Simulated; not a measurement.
# CH5BFN: rigid scan of one bond length

How does the energy of CH5BFN change as one bond is stretched? A script is to give a rigid scan of one bond length; the system is CH5BFN.

Program: the Python package of the program. Level of theory: r2SCAN/def2-SVP. These are calculated values, not measurements.

**1. The system**

Bond lengths: B1–C2 1.527 Å, C2–N3 1.450 Å, C2–F4 1.355 Å, B1–H5 1.226 Å, B1–H6 1.222 Å, C2–H7 1.142 Å, N3–H8 1.070 Å, N3–H9 1.110 Å. Angles: B1–C2–N3 109.6°, B1–C2–F4 111.2°, B1–C2–H7 108.6°, N3–C2–F4 110.4°, N3–C2–H7 110.8°, F4–C2–H7 106.2°, C2–B1–H5 121.9°, C2–B1–H6 123.9°, H5–B1–H6 114.2°, C2–N3–H8 106.1°, C2–N3–H9 108.8°, H8–N3–H9 102.0°.

ch5bfn.xyz, read by the script:

```xyz
9

B    -0.58610    1.01870   -0.48320
C     0.22720   -0.26570   -0.33730
N     0.01240   -0.83040    0.98050
F    -0.10270   -1.16560   -1.29530
H    -0.60720    1.65650   -1.52990
H    -1.30260    1.47440    0.39540
H     1.33020   -0.01810   -0.49810
H     0.59660   -1.72570    1.01930
H     0.52080   -0.19020    1.73140
```

**2. The code**

ch5bfn.py

```python
import warnings

import dft as az
import matplotlib.pyplot as plt
import numpy as np

warnings.simplefilter("ignore", az.DeckWarning)

geometry = az.Crystal.molecule_from_extxyz("ch5bfn.xyz")

symbols = [site.symbol for site in geometry.cartesian_sites]
start = np.array([site.position_ang for site in geometry.cartesian_sites])
axis = (start[2] - start[1]) / np.linalg.norm(start[2] - start[1])
moving = [2, 7, 8]
lengths, energies = [1.276, 1.334, 1.392, 1.45, 1.508, 1.566, 1.624, 1.711], []
for length in lengths:
    xyz = start.copy()
    xyz[moving] += (length - np.linalg.norm(start[2] - start[1])) * axis
    point = az.Crystal.molecule()
    for symbol, place in zip(symbols, xyz):
        point = point.atom(symbol, place.tolist())
    job = (
        point.calculation()
        .basis(gaussian="def2-SVP")
        .functional("r2SCAN")
    )
    r = job.run(threads=1).report
    energies.append(r["free_energy_ev"])
    print(f"r = {length:6.3f} A  E = {energies[-1]:.5f} eV  <S^2> = {abs(r['mean_field']['state']['spin_squared']):.3f}")

fit = np.polynomial.Polynomial.fit(lengths, np.array(energies) - min(energies), 4).convert()
roots = [r.real for r in fit.deriv().roots() if abs(r.imag) < 1e-9 and fit.deriv(2)(r.real) > 0]
r_e = min(roots, key=lambda r: abs(r - lengths[int(np.argmin(energies))]))
print(f"minimum of the fit at {r_e:.4f} A, force constant {fit.deriv(2)(r_e):.2f} eV/A^2")
plt.figure(figsize=(4.5, 3))
plt.plot(lengths, np.array(energies) - min(energies), "o-")
plt.xlabel("bond length (A)")
plt.ylabel("E - E(min) (eV)")
plt.tight_layout()
plt.savefig("scan.png", dpi=100)
```

**3. What the engine is handed**

The package turns the script's settings into the engine's input (first run):

```yaml
crystal:
  periodic: [false, false, false]
  atoms:
    - { symbol: B, position_ang: [-0.5861, 1.0187, -0.4832] }
    - { symbol: C, position_ang: [0.2272, -0.2657, -0.3373] }
    - { symbol: "N", position_ang: [0.038136518253563206, -0.7627397958203579, 0.8226062208820037] }
    - { symbol: F, position_ang: [-0.1027, -1.1656, -1.2953] }
    - { symbol: H, position_ang: [-0.6072, 1.6565, -1.5299] }
    - { symbol: H, position_ang: [-1.3026, 1.4744, 0.3954] }
    - { symbol: H, position_ang: [1.3302, -0.0181, -0.4981] }
    - { symbol: H, position_ang: [0.6223365182535632, -1.6580397958203579, 0.8614062208820039] }
    - { symbol: H, position_ang: [0.5465365182535632, -0.12253979582035783, 1.5735062208820039] }
basis:
  gaussian:
    orbitals: def2-SVP
hamiltonian:
  xc: r2scan
```

**4. Running it**

Started as:

```
$ python ch5bfn.py
```

What it wrote:

```text
r =  1.276 A  E = -5991.25725 eV  <S^2> = 0.000
r =  1.334 A  E = -5991.71254 eV  <S^2> = 0.000
r =  1.392 A  E = -5991.95355 eV  <S^2> = 0.000
r =  1.450 A  E = -5992.03828 eV  <S^2> = 0.000
r =  1.508 A  E = -5992.01043 eV  <S^2> = 0.000
r =  1.566 A  E = -5991.90288 eV  <S^2> = 0.000
r =  1.624 A  E = -5991.74015 eV  <S^2> = 0.000
r =  1.711 A  E = -5991.43110 eV  <S^2> = 0.000
minimum of the fit at 1.4613 A, force constant 31.31 eV/A^2
```

It took 24 s on 1 thread of Arm Neoverse V2, shared host; peak memory 0.23 GiB.

**5. Inputs of later runs**

The engine's inputs for some of the other runs:

Run 2, against run 1:

```diff
@@ -6 +6 @@
-    - { symbol: "N", position_ang: [0.038136518253563206, -0.7627397958203579, 0.8226062208820037] }
+    - { symbol: "N", position_ang: [0.029542723628725162, -0.7853325138121923, 0.8753292309220949] }
@@ -11,2 +11,2 @@
-    - { symbol: H, position_ang: [0.6223365182535632, -1.6580397958203579, 0.8614062208820039] }
-    - { symbol: H, position_ang: [0.5465365182535632, -0.12253979582035783, 1.5735062208820039] }
+    - { symbol: H, position_ang: [0.6137427236287252, -1.6806325138121923, 0.914129230922095] }
+    - { symbol: H, position_ang: [0.5379427236287252, -0.1451325138121923, 1.626229230922095] }
```

Run 6, against run 1:

```diff
@@ -6 +6 @@
-    - { symbol: "N", position_ang: [0.038136518253563206, -0.7627397958203579, 0.8226062208820037] }
+    - { symbol: "N", position_ang: [-0.004832454870626985, -0.8757033857795301, 1.0862212710824592] }
@@ -11,2 +11,2 @@
-    - { symbol: H, position_ang: [0.6223365182535632, -1.6580397958203579, 0.8614062208820039] }
-    - { symbol: H, position_ang: [0.5465365182535632, -0.12253979582035783, 1.5735062208820039] }
+    - { symbol: H, position_ang: [0.579367545129373, -1.77100338577953, 1.1250212710824594] }
+    - { symbol: H, position_ang: [0.5035675451293731, -0.23550338577953006, 1.8371212710824594] }
```

Run 8, against run 1:

```diff
@@ -6 +6 @@
-    - { symbol: "N", position_ang: [0.038136518253563206, -0.7627397958203579, 0.8226062208820037] }
+    - { symbol: "N", position_ang: [-0.026316941432722077, -0.9321851807591162, 1.218028796182687] }
@@ -11,2 +11,2 @@
-    - { symbol: H, position_ang: [0.6223365182535632, -1.6580397958203579, 0.8614062208820039] }
-    - { symbol: H, position_ang: [0.5465365182535632, -0.12253979582035783, 1.5735062208820039] }
+    - { symbol: H, position_ang: [0.5578830585672779, -1.8274851807591161, 1.256828796182687] }
+    - { symbol: H, position_ang: [0.48208305856727796, -0.29198518075911617, 1.968928796182687] }
```

**6. Run by run**

One row for each of the 8 runs:

```csv
run,distance (Å),energy from run 4 (eV),SCF cycles,CPU time (s)
1,1.28,0.7810,18,2.8
2,1.33,0.3257,18,2.9
3,1.39,0.0847,17,2.8
4,1.45,0.0000,18,2.9
5,1.51,0.0278,17,2.8
6,1.57,0.1354,17,2.8
7,1.62,0.2981,17,2.8
8,1.71,0.6072,18,2.8
```

**7. What came out**

```
                        quantity     value
bond length at the fit's minimum  1.4613 Å
                   runs compared         8
                 range of energy  0.781 eV
      lowest point, distance (Å)      1.45
```

The lowest point, at 1.45, lies inside the range. The ends stand 0.781 and 0.607 eV above it. Caveats:
- The rest of the molecule is held rigid at a force-field or estimated start geometry, and the basis set is modest; single-reference methods fail as a bond breaks.
- The orbitals are restricted, so S² is zero by construction.
